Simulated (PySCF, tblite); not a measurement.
# C3H12GeOSi3: geometry, infrared bands and NMR shifts

What infrared bands and NMR shifts should C3H12GeOSi3 (`[SiH3]C[Si@H](C#[C][GeH3])O[SiH3]`) show?

Computed with tblite 0.8.0 and PySCF 2.14.0, with density-fitted response routines of our own, on a single molecule in the gas phase. Atoms are numbered from 0 throughout.

### Step 1. The molecule as given

20 atoms, charge 0, multiplicity 1; geometry from: force field or distance geometry start.

Bonds of the start (Å): Si0–C1 1.87, C1–Si2 1.88, Si2–C3 1.80, C3–C4 1.21, C4–Ge5 1.89, Si2–O6 1.73, O6–Si7 1.72, Si0–H8 1.47, Si0–H9 1.48, Si0–H10 1.48, C1–H11 1.11, C1–H12 1.10, Si2–H13 1.48, Ge5–H14 1.56, Ge5–H15 1.55, Ge5–H16 1.55, Si7–H17 1.46, Si7–H18 1.47, Si7–H19 1.47.

### Step 2. Relaxing the molecule with GFN2-xTB

Job settings and geometry (Å):

```
{"job": {"kind": "relax", "xc": "GFN2-xTB", "basis": "xTB"}, "charge": 0, "multiplicity": 1}
Si    -2.058100    -1.354800     0.107700
C     -1.309200    -0.366800    -1.297300
Si     0.037000     0.764000    -0.623300
C      1.407600    -0.229000    -0.018000
C      2.319100    -0.909200     0.409300
Ge     3.745700    -1.965300     1.046700
O     -0.579600     1.731600     0.664800
Si    -1.484300     3.007800    -0.040900
H     -1.022500    -2.156700     0.773200
H     -3.107100    -2.244800    -0.427800
H     -2.676200    -0.431500     1.078600
H     -0.861000    -1.071800    -2.023500
H     -2.097900     0.229200    -1.776200
H      0.545100     1.605200    -1.726000
H      4.481600    -1.191900     2.182600
H      3.190400    -3.299400     1.615400
H      4.741700    -2.252500    -0.104000
H     -0.649000     3.785300    -0.959400
H     -1.978100     3.897500     1.023600
H     -2.650300     2.464000    -0.756200
```

On the command line:

```console
$ OMP_NUM_THREADS=1 python probes_run.py task.json out
```

One launch serves the whole session: the jobs run in the order shown.

The program printed:

```text
step      E/eV     max force
  0    -645.36232    2.817
  1    -645.52024    3.321
  2    -645.59972    2.268
  3    -645.70758    0.752
  4    -645.75057    0.542
  5    -645.79576    0.548
  6    -645.81504    0.401
  7    -645.84013    0.355
  8    -645.85914    0.506
  9    -645.88375    0.454
 10    -645.90572    0.431
 11    -645.92665    0.445
 12    -645.94764    0.359
 13    -645.96722    0.403
 14    -645.98452    0.381
 15    -646.00299    0.310
 16    -646.01874    0.209
 17    -646.02787    0.250
 18    -646.03590    0.266
 19    -646.04411    0.197
 20    -646.05076    0.198
 21    -646.05659    0.178
 22    -646.06182    0.160
 23    -646.06639    0.158
 24    -646.07070    0.150
 25    -646.07460    0.124
 26    -646.07770    0.106
 27    -646.08022    0.153
 28    -646.08246    0.128
 29    -646.08486    0.143
 30    -646.08776    0.131
 31    -646.09017    0.131
 32    -646.09209    0.122
 33    -646.09358    0.078
 34    -646.09499    0.078
 35    -646.09650    0.083
 36    -646.09807    0.084
 37    -646.09955    0.087
 38    -646.10098    0.104
 39    -646.10264    0.094
 40    -646.10479    0.106
 41    -646.10734    0.097
 42    -646.10986    0.111
 43    -646.11215    0.119
 44    -646.11413    0.096
 45    -646.11590    0.093
 46    -646.11768    0.122
 47    -646.11944    0.113
 48    -646.12142    0.135
 49    -646.12386    0.118
 50    -646.12573    0.124
 51    -646.12753    0.112
 52    -646.12996    0.133
 53    -646.13312    0.151
 54    -646.13694    0.146
 55    -646.14083    0.209
 56    -646.14416    0.201
 57    -646.14636    0.109
 58    -646.14552    0.293
 59    -646.14936    0.099
 60    -646.15066    0.088
 61    -646.15535    0.283
 62    -646.15754    0.132
 63    -646.15940    0.091
 64    -646.16077    0.093
 65    -646.16150    0.078
 66    -646.16274    0.094
 67    -646.16407    0.112
 68    -646.16501    0.090
 69    -646.16580    0.072
 70    -646.16647    0.072
 71    -646.16714    0.057
 72    -646.16769    0.080
 73    -646.16808    0.035
 74    -646.16837    0.035
 75    -646.16865    0.040
 76    -646.16893    0.051
 77    -646.16928    0.049
 78    -646.16967    0.044
 79    -646.17006    0.040
 80    -646.17041    0.043
 81    -646.17075    0.058
 82    -646.17117    0.078
 83    -646.17179    0.090
 84    -646.17266    0.100
 85    -646.17367    0.109
 86    -646.17384    0.144
 87    -646.17499    0.063
 88    -646.17535    0.056
 89    -646.17628    0.056
 90    -646.17677    0.073
 91    -646.17799    0.084
 92    -646.17880    0.061
 93    -646.17952    0.052
 94    -646.18003    0.074
 95    -646.18052    0.071
 96    -646.18094    0.063
 97    -646.18142    0.070
 98    -646.18196    0.060
 99    -646.18239    0.049
100    -646.18270    0.032
101    -646.18284    0.026
102    -646.18293    0.023
103    -646.18304    0.028
104    -646.18317    0.026
105    -646.18328    0.029
106    -646.18340    0.024
107    -646.18354    0.044
108    -646.18373    0.027
109    -646.18387    0.022
110    -646.18394    0.023
111    -646.18398    0.021
112    -646.18407    0.025
113    -646.18423    0.038
114    -646.18448    0.047
115    -646.18474    0.043
116    -646.18493    0.028
117    -646.18506    0.030
118    -646.18523    0.037
119    -646.18550    0.049
120    -646.18586    0.054
121    -646.18613    0.038
122    -646.18626    0.020
123    -646.18633    0.023
124    -646.18641    0.026
125    -646.18656    0.040
126    -646.18678    0.044
127    -646.18702    0.033
128    -646.18718    0.020
129    -646.18728    0.022
130    -646.18736    0.019
131    -646.18745    0.024
132    -646.18761    0.035
133    -646.18782    0.038
134    -646.18802    0.030
135    -646.18815    0.020
136    -646.18823    0.019
137    -646.18829    0.018
138    -646.18835    0.017
139    -646.18841    0.017
140    -646.18847    0.017
141    -646.18854    0.019
142    -646.18864    0.020
143    -646.18874    0.024
144    -646.18882    0.018
145    -646.18886    0.015
146    -646.18888    0.014
147    -646.18891    0.013
148    -646.18896    0.019
149    -646.18901    0.020
150    -646.18905    0.015
151    -646.18907    0.008
```

Along the way: (not every step is listed)

| step | energy from step 0 (eV) | largest force (eV/Å) |
| --- | --- | --- |
| 0 | 0.0000 | 2.8169 |
| 1 | -0.1579 | 3.3210 |
| 2 | -0.2374 | 2.2677 |
| 3 | -0.3453 | 0.7518 |
| 4 | -0.3883 | 0.5424 |
| 5 | -0.4334 | 0.5483 |
| 6 | -0.4527 | 0.4006 |
| 7 | -0.4778 | 0.3546 |
| 8 | -0.4968 | 0.5058 |
| 21 | -0.6943 | 0.1781 |
| 34 | -0.7327 | 0.0776 |
| 47 | -0.7571 | 0.1130 |
| 60 | -0.7883 | 0.0879 |
| 73 | -0.8058 | 0.0352 |
| 86 | -0.8115 | 0.1445 |
| 99 | -0.8201 | 0.0490 |
| 112 | -0.8218 | 0.0252 |
| 125 | -0.8242 | 0.0405 |
| 138 | -0.8260 | 0.0168 |
| 146 | -0.8266 | 0.0141 |
| 147 | -0.8266 | 0.0135 |
| 148 | -0.8266 | 0.0193 |
| 149 | -0.8267 | 0.0201 |
| 150 | -0.8267 | 0.0154 |
| 151 | -0.8268 | 0.0083 |

Distances of close pairs at the start and the end, largest changes first:

| bond | before (Å) | after (Å) | change (Å) |
| --- | --- | --- | --- |
| Si2–O6 | 1.725 | 1.625 | -0.100 |
| O6–Si7 | 1.716 | 1.618 | -0.098 |
| Ge5–H14 | 1.559 | 1.492 | -0.067 |
| Ge5–H15 | 1.553 | 1.493 | -0.060 |
| Si2–C3 | 1.797 | 1.857 | +0.059 |
| Ge5–H16 | 1.549 | 1.492 | -0.056 |
| Si0–C1 | 1.874 | 1.900 | +0.026 |
| C1–H11 | 1.107 | 1.090 | -0.017 |

The final coordinates are the input of the step that follows.

### Step 3. Harmonic vibrations with GFN2-xTB

Job settings and geometry (Å):

```
{"job": {"kind": "ir", "xc": "GFN2-xTB", "basis": "xTB"}, "charge": 0, "multiplicity": 1}
Si    -2.079190    -1.278957     0.034597
C     -1.404010    -0.628603    -1.618231
Si     0.038851     0.595678    -1.475428
C      1.372366    -0.194132    -0.452822
C      2.206118    -0.722664     0.248605
Ge     3.490564    -1.549409     1.362352
O     -0.441643     1.958340    -0.732597
Si    -1.146409     2.835958     0.429826
H     -1.017656    -1.960135     0.780269
H     -3.152924    -2.242590    -0.244125
H     -2.630018    -0.180856     0.833810
H     -1.082455    -1.473517    -2.226856
H     -2.217165    -0.150633    -2.165663
H      0.564788     1.072066    -2.756072
H      3.952517    -0.575399     2.394075
H      2.878034    -2.733606     2.034496
H      4.653411    -1.992147     0.538191
H     -0.604591     4.178678     0.236982
H     -0.795127     2.267530     1.730043
H     -2.590607     2.785076     0.197731
```

The program printed:

```text
mode    cm-1     km/mol
  1     -16.2      0.00
  2      23.7      0.11
  3      28.6      0.04
  4      50.9      0.11
  5      63.3      0.59
  6      78.2      0.58
  7      98.0      1.86
  8     111.5      0.47
  9     136.8      4.41
 10     169.9      2.12
 11     178.0      6.01
 12     239.4      3.68
 13     296.1      8.39
 14     309.3     20.37
 15     359.7     25.00
 16     488.4     24.19
 17     512.4     46.39
 18     540.3     93.03
 19     541.5    106.33
 20     555.6     12.98
 21     595.0     63.23
 22     602.1     77.40
 23     615.5     81.37
 24     653.0     38.29
 25     706.4    147.66
 26     732.5    245.55
 27     757.6    684.76
 28     772.0    278.97
 29     780.4    242.25
 30     786.9    197.40
 31     793.4    153.48
 32     796.5    349.87
 33     806.6    161.24
 34     827.7    302.96
 35     833.5    159.65
 36     843.3    131.47
 37     844.1    150.71
 38    1020.9      3.79
 39    1084.3    654.70
 40    1136.4     94.67
 41    1453.1      0.21
 42    2006.8    184.64
 43    2079.8    413.92
 44    2084.0    403.62
 45    2214.8    464.19
 46    2230.7      6.11
 47    2237.2    227.31
 48    2239.1    210.16
 49    2245.9    256.53
 50    2249.5    491.13
 51    2262.9    394.23
 52    2280.3    149.76
 53    2972.4     47.44
 54    2986.9     24.88
```

Which atoms move in the most intense modes:

```
cm⁻¹  km/mol                         atoms
 758   684.8  H14 22 %, H15 22 %, H16 21 %
 796   349.9    H9 32 %, H8 30 %, Si0 13 %
1084   654.7                       O6 78 %
2080   413.9  H15 61 %, H16 28 %, H14 10 %
2084   403.6            H14 58 %, H16 39 %
2215   464.2                       H9 93 %
2250   491.1             H8 78 %, H19 15 %
2263   394.2            H18 64 %, H17 17 %
```

### Step 4. NMR shieldings: PBE0/pcSseg-1

Settings changed since step 3:

```diff
@@ -1,2 +1,2 @@
-{"job": {"kind": "ir", "xc": "GFN2-xTB", "basis": "xTB"}, "charge": 0, "multiplicity": 1}
+{"job": {"kind": "nmr", "xc": "PBE0", "basis": "pcSseg-1"}, "charge": 0, "multiplicity": 1}
 Si    -2.079190    -1.278957     0.034597
```

Method: GIAO PBE0/pcSseg-1 NMR shielding, non-relativistic, gas phase.

The program printed:

```text
coarse grid: 77040 points
cycle   1  E = -3140.9515918217  dE = -7.264e-02  |g| = 1.198e+00  |ddm| = 4.419e+00
cycle   2  E = -3140.7431682721  dE =  2.084e-01  |g| = 1.551e+00  |ddm| = 2.019e+00
cycle   3  E = -3141.1154362155  dE = -3.723e-01  |g| = 2.684e-01  |ddm| = 1.459e+00
cycle   4  E = -3141.1273651168  dE = -1.193e-02  |g| = 9.338e-02  |ddm| = 2.504e-01
cycle   5  E = -3141.1283718175  dE = -1.007e-03  |g| = 5.523e-02  |ddm| = 9.197e-02
cycle   6  E = -3141.1291023483  dE = -7.305e-04  |g| = 7.796e-03  |ddm| = 4.008e-02
cycle   7  E = -3141.1291161342  dE = -1.379e-05  |g| = 1.445e-03  |ddm| = 8.443e-03
cycle   8  E = -3141.1291166283  dE = -4.942e-07  |g| = 4.709e-04  |ddm| = 2.042e-03
final grid: 158112 points
cycle   9  E = -3141.1291039582  dE = -3.261e-08  |g| = 5.838e-04  |ddm| = 2.175e-03
cycle  10  E = -3141.1291039034  dE =  5.487e-08  |g| = 7.605e-04  |ddm| = 1.141e-03
cycle  11  E = -3141.1291040358  dE = -1.325e-07  |g| = 2.225e-05  |ddm| = 6.500e-04
cycle  12  E = -3141.1291040360  dE = -1.201e-10  |g| = 9.057e-06  |ddm| = 3.270e-05
converged SCF energy = -3141.1291040360

GIAO shielding tensors (ppm)
atom      isotropic    diamagn.    paramagn.     s11        s22        s33       span
  0 Si     426.510     882.305    -455.795    403.389    410.627    465.514     62.124
  1 C      190.563     260.844     -70.281    174.943    196.046    200.699     25.757
  2 Si     386.884     882.081    -495.197    338.293    396.170    426.190     87.897
  3 C       66.004     267.175    -201.171    -38.288    -32.323    268.624    306.912
  4 C       75.639     276.547    -200.908    -18.372    -12.929    258.219    276.591
  5 Ge    1618.277    2754.725   -1136.447   1588.538   1590.223   1676.070     87.532
  6 O      310.173     401.909     -91.736    241.024    331.739    357.756    116.732
  7 Si     392.098     880.772    -488.674    354.282    364.270    457.741    103.459
  8 H       27.410      32.560      -5.150     23.257     27.194     31.779      8.522
  9 H       27.575      29.876      -2.302     23.966     25.065     33.694      9.728
 10 H       27.652      32.298      -4.646     23.999     26.897     32.061      8.062
 11 H       32.007      32.206      -0.199     27.842     28.327     39.851     12.010
 12 H       31.545      31.028       0.517     27.319     28.294     39.023     11.704
 13 H       26.460      28.810      -2.350     23.258     24.025     32.097      8.839
 14 H       27.754      28.501      -0.746     20.753     23.126     39.385     18.632
 15 H       27.750      28.792      -1.041     20.619     23.488     39.143     18.524
 16 H       27.810      27.624       0.186     20.819     22.866     39.746     18.926
 17 H       26.593      28.852      -2.259     22.891     24.622     32.266      9.376
 18 H       26.515      32.120      -5.606     23.174     25.754     30.616      7.442
 19 H       26.586      30.112      -3.526     22.994     25.319     31.446      8.453
```

Run time: 2.7 min. Hardware: 1 thread of Intel Xeon at 2.50GHz, shared host; peak memory 1.1 GiB.

Shifts follow as δ = σ(reference) − σ, with reference shieldings (ppm) from runs at the same level and on the same kind of geometry: 1H TMS 31.72, 13C TMS 186.9, 29Si TMS 349.2, 17O H2O 336.1, 73Ge GeMe4 1331. The references are single molecules in the gas phase, so shifts against H2O, NH3, PH3, H3PO4 or CFCl3 are not on the usual liquid scales and can be off by tens of ppm. Atoms listed in one row are averaged.

| atoms | environment | σ (ppm) | δ (ppm) |
| --- | --- | --- | --- |
| C3 | alkyne carbon | 66.0 | 120.9 |
| C4 | alkyne carbon | 75.6 | 111.3 |
| C1 | sp3 CH2 bonded to 2 Si | 190.6 | -3.6 |
| H13 | hydrogen on a silicon bonded to 2 C, O | 26.46 | 5.26 |
| H17, H18, H19 | hydrogen on a silicon bonded to O | 26.56 | 5.15 |
| H8, H9, H10 | hydrogen on a silicon bonded to C | 27.55 | 4.17 |
| H14, H15, H16 | hydrogen on a germanium bonded to C | 27.77 | 3.95 |
| H12 | hydrogen on an sp3 CH2 bonded to 2 Si | 31.55 | 0.17 |
| H11 | hydrogen on an sp3 CH2 bonded to 2 Si | 32.01 | -0.29 |
| Si2 | silicon bonded to 2 C, O, H | 386.9 | -37.7 |
| Si7 | silicon bonded to O, 3 H | 392.1 | -42.9 |
| Si0 | silicon bonded to C, 3 H | 426.5 | -77.4 |
| Ge5 | germanium bonded to C, 3 H | 1618 | -287 |
| O6 | oxygen bonded to 2 Si | 310.2 | 25.9 |

The run also stored atomic charges by several schemes (e):

```
atoms  Mulliken    IAO  Hirshfeld  ESP fit
  Si0      0.47   0.61       0.31     0.49
   C1     -0.88  -0.85      -0.25    -0.54
  Si2      1.10   1.16       0.44     0.66
   C3     -0.41  -0.34      -0.15    -0.25
   C4     -0.27  -0.28      -0.14    -0.14
  Ge5      0.36   0.53       0.34     0.32
   O6     -0.73  -0.88      -0.30    -0.42
  Si7      0.70   0.89       0.39     0.57
```

Mayer bond orders: Si0–C1 0.92, C1–Si2 0.90, Si2–C3 0.88, C3–C4 2.71, C4–Ge5 0.81, Si2–O6 0.95, O6–Si7 0.92.

### Step 5. What came out

| quantity | value |
| --- | --- |
| strongest single infrared mode (GFN2-xTB) | 758 cm⁻¹, 685 km/mol |
| zero-point energy (GFN2-xTB) | 74.8 kcal/mol |
| 13C shifts against TMS (PBE0/pcSseg-1) | 120.9, 111.3, -3.6 ppm |
| 1H shifts against TMS (PBE0/pcSseg-1, means over atoms taken as alike) | 5.26, 5.15, 4.17, 3.95, 0.17, -0.29 ppm |
| 29Si shifts against TMS (PBE0/pcSseg-1) | -37.7, -42.9, -77.4 ppm |
| 73Ge shifts against GeMe4 (PBE0/pcSseg-1) | -287 ppm |
| 17O shifts against H2O (PBE0/pcSseg-1) | 25.9 ppm |

**Reading.** Relaxing lowered the energy by 0.827 eV in 151 steps; the close pair that moved most is Si2–O6, from 1.725 to 1.625 Å. The lowest mode is slightly imaginary (16i cm⁻¹), a soft motion within the noise of the Hessian, so the minimum is not strictly shown. The strongest single mode, at 758 cm⁻¹, has its largest shares on H14, H15 and H16 (the list is cut at 3 atoms). GFN2-xTB is a fitted tight-binding method: band positions and strengths are rough. Its intensities can rank the bands wrongly. At PBE0/pcSseg-1: The largest span, 307 ppm, is at C3, where the paramagnetic term is -201 ppm. Spin-orbit coupling is left out, which matters for shieldings and couplings at and beside the heavy atoms.
